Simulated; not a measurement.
# CH6AsNO: single point in a Gaussian basis in Python

Aim: a single point in a Gaussian basis, for CH6AsNO, run from a script.

Program: an electronic-structure code through its Python package. Level of theory: PBE/6-31G*. These are calculated values, not measurements.

## Step 1: The system

Bond lengths: N1–As2 1.849 Å, As2–C3 1.978 Å, C3–O4 1.340 Å, N1–H5 1.018 Å, N1–H6 1.061 Å, As2–H7 1.576 Å, C3–H8 1.169 Å, C3–H9 1.132 Å, O4–H10 0.925 Å. Angles: N1–As2–C3 92.0°, N1–As2–H7 93.2°, C3–As2–H7 93.4°, As2–N1–H5 112.5°, As2–N1–H6 110.1°, H5–N1–H6 106.8°, As2–C3–O4 110.6°, As2–C3–H8 106.2°, As2–C3–H9 108.2°, O4–C3–H8 108.3°, O4–C3–H9 115.7°, H8–C3–H9 107.2°, C3–O4–H10 111.8°.

The script holds or builds the structure itself.

## Step 2: Script

The input, run_energy.py:

```python
# -*- coding: utf-8 -*-
'''Single point of CH6AsNO.'''

import dft as az
import numpy as np
import pandas as pd

BASIS = '6-31G*'
XC = 'pbe'


def main():
    molecule = (
        az.Crystal.molecule()
        .atom('N', (-1.0178, 1.4397, 0.2481))
        .atom('As', (0.7724, 1.0798, -0.0441))
        .atom('C', (0.4521, -0.8721, -0.0317))
        .atom('O', (-0.1043, -1.2665, -1.1854))
        .atom('H', (-1.3899, 0.9401, 1.0531))
        .atom('H', (-1.5921, 1.1378, -0.5916))
        .atom('H', (1.1231, 1.1275, 1.4914))
        .atom('H', (1.5033, -1.3755, 0.0608))
        .atom('H', (-0.1262, -1.13, 0.9063))
        .atom('H', (0.4624, -1.1319, -1.904))
    )

    setup = (
        molecule.calculation()
        .basis(gaussian=BASIS)
        .functional(XC)
        .forces()
    )
    result = setup.run(threads=1)
    summary = result.report

    print(f'E = {summary["free_energy_ev"]:.6f} eV = {summary["free_energy_ev"] / 27.211386246:.7f} Ha')
    print('converged:', summary['converged'], ' doubts:', summary['published_state_doubts'] or 'none')

    field = summary['mean_field']
    print('<S^2> =', round(abs(field['state']['spin_squared']), 4), ' all-electron relativity setting:', field['relativity'])
    print('passes:', field['passes'])
    if 'symmetry' in field:
        print('occupied orbitals by irrep:', field['symmetry']['occupied'])

    symbols = [site.symbol for site in molecule.cartesian_sites]
    forces = np.array(summary['forces_ev_ang'])
    print('largest force', round(float(np.linalg.norm(forces, axis=1).max()), 4), 'eV/A, rms', round(float(np.sqrt((forces ** 2).mean())), 4))

    charges = summary['charge_distribution']
    table = pd.DataFrame({'atom': symbols, 'mulliken': charges['mulliken_charges_e'], 'lowdin': charges['lowdin_charges_e']})
    print(table.round(3).to_string())
    print('dipole (e A):', np.round(charges['dipole_moment_e_ang'], 4) + 0.0)


if __name__ == '__main__':
    main()
```

## Step 3: Running it

Command:

```console
python run_energy.py
```

The program printed:

```text
E = -65489.285662 eV = -2406.6868579 Ha
converged: True  doubts: none
<S^2> = 0.0  all-electron relativity setting: none
passes: {'evaluations': 18, 'products': 12}
occupied orbitals by irrep: [{'A': 30}, {'A': 30}]
largest force 4.6548 eV/A, rms 1.4035
  atom  mulliken  lowdin
0    N    -0.771  -0.473
1   As     0.183   0.008
2    C    -0.175  -0.293
3    O    -0.544  -0.227
4    H     0.310   0.217
5    H     0.309   0.236
6    H     0.010   0.006
7    H     0.109   0.103
8    H     0.160   0.128
9    H     0.409   0.293
dipole (e A): [ 0.0975 -0.3328 -0.041 ]
```

It took 4.1 s on 1 thread of Arm Neoverse V1, shared host; peak memory 0.24 GiB.

Lines on the test bed's own set-up are left out of the output.

A comment line of the script is reworded here; the code is as run.

## Step 4: What the engine kept of the run

From the engine's report, whether the script printed it or not:

```csv
item,value
SCF cycles in all,20
orbitals,92
total energy (eV),-65489.28566
```

## Step 5: The command-line twin

The engine's input of that run, saved to a file, gives the whole log.

The input, input.yaml:

```yaml
crystal:
  periodic: [false, false, false]
  atoms:
    - { symbol: "N", position_ang: [-1.0178, 1.4397, 0.2481] }
    - { symbol: As, position_ang: [0.7724, 1.0798, -0.0441] }
    - { symbol: C, position_ang: [0.4521, -0.8721, -0.0317] }
    - { symbol: O, position_ang: [-0.1043, -1.2665, -1.1854] }
    - { symbol: H, position_ang: [-1.3899, 0.9401, 1.0531] }
    - { symbol: H, position_ang: [-1.5921, 1.1378, -0.5916] }
    - { symbol: H, position_ang: [1.1231, 1.1275, 1.4914] }
    - { symbol: H, position_ang: [1.5033, -1.3755, 0.0608] }
    - { symbol: H, position_ang: [-0.1262, -1.13, 0.9063] }
    - { symbol: H, position_ang: [0.4624, -1.1319, -1.904] }
basis:
  gaussian: { orbitals: "6-31G*" }
hamiltonian:
  xc: pbe
output:
  forces: true
```

Command:

```console
dft run input.yaml --threads 1 --pin off --max-ram 4096MiB --backend cpu --events-out ev --progress --plain --runs-dir out
```

The program printed, cut to the lines that bear on the results:

```text
Warning: RAYON_NUM_THREADS=1 ignored (pool sized by the plan → 1); use --threads N
[...]
Functional definition: PBE
[...]
1125 factors; their error is unknown
[...]
mean field -65489.28563560 eV, -2406.6868568762 hartree, gradient 2.8e-5 eV, S^2 0.000000; 0 other end points of the search recorded, 0 dependent functions left out
[...]
reference -65489.28566249 eV, -2406.6868578643 hartree; 30, 30 occupied and 62, 62 virtual orbitals, 1125 factors
Total energy: -65489.28566249 eV, -2406.6868578643 hartree
Atom 0 at    -1.017800     1.439700     0.248100 Å, force    -1.712854     0.828867    -1.133272 eV/Å
Atom 1 at     0.772400     1.079800    -0.044100 Å, force     0.268531     0.195336     0.560805 eV/Å
Atom 2 at     0.452100    -0.872100    -0.031700 Å, force     3.905326    -0.578355     2.466040 eV/Å
Atom 3 at    -0.104300    -1.266500    -1.185400 Å, force    -4.153944    -1.431667    -0.015016 eV/Å
Atom 4 at    -1.389900     0.940100     1.053100 Å, force    -0.046238    -0.271359     0.209587 eV/Å
Atom 5 at    -1.592100     1.137800    -0.591600 Å, force     0.815576     0.378446     0.991197 eV/Å
Atom 6 at     1.123100     1.127500     1.491400 Å, force     0.029387     0.095839    -0.400375 eV/Å
Atom 7 at     1.503300    -1.375500     0.060800 Å, force    -1.084577     0.366023     0.443108 eV/Å
Atom 8 at    -0.126200    -1.130000     0.906300 Å, force     0.070576    -0.048457    -1.077813 eV/Å
Atom 9 at     0.462400    -1.131900    -1.904000 Å, force     1.908217     0.465326    -2.044261 eV/Å
Dipole moment:     0.097476    -0.332778    -0.041027 e Å
```

Run time: 3.3 s. Hardware: 1 thread of Arm Neoverse V1, shared host; peak memory 0.12 GiB.

Script and command line differ by 0.000 meV in the energy.

## Step 6: Outcome

| quantity | value |
| --- | --- |
| total energy | -65489.2857 eV |
| largest force | 4.655 eV/Å |
| dipole moment | 1.68 D |

Forces reach 4.65 eV/Å, so the atoms aren't at rest. What to keep in mind:
- The geometry is a force-field or estimated start, not a minimum of this method, and the basis set is short of its limit.
- The Löwdin charges here are taken after orthogonalising the functions within each atom; they differ from plain Löwdin charges, and their signs can be unphysical.
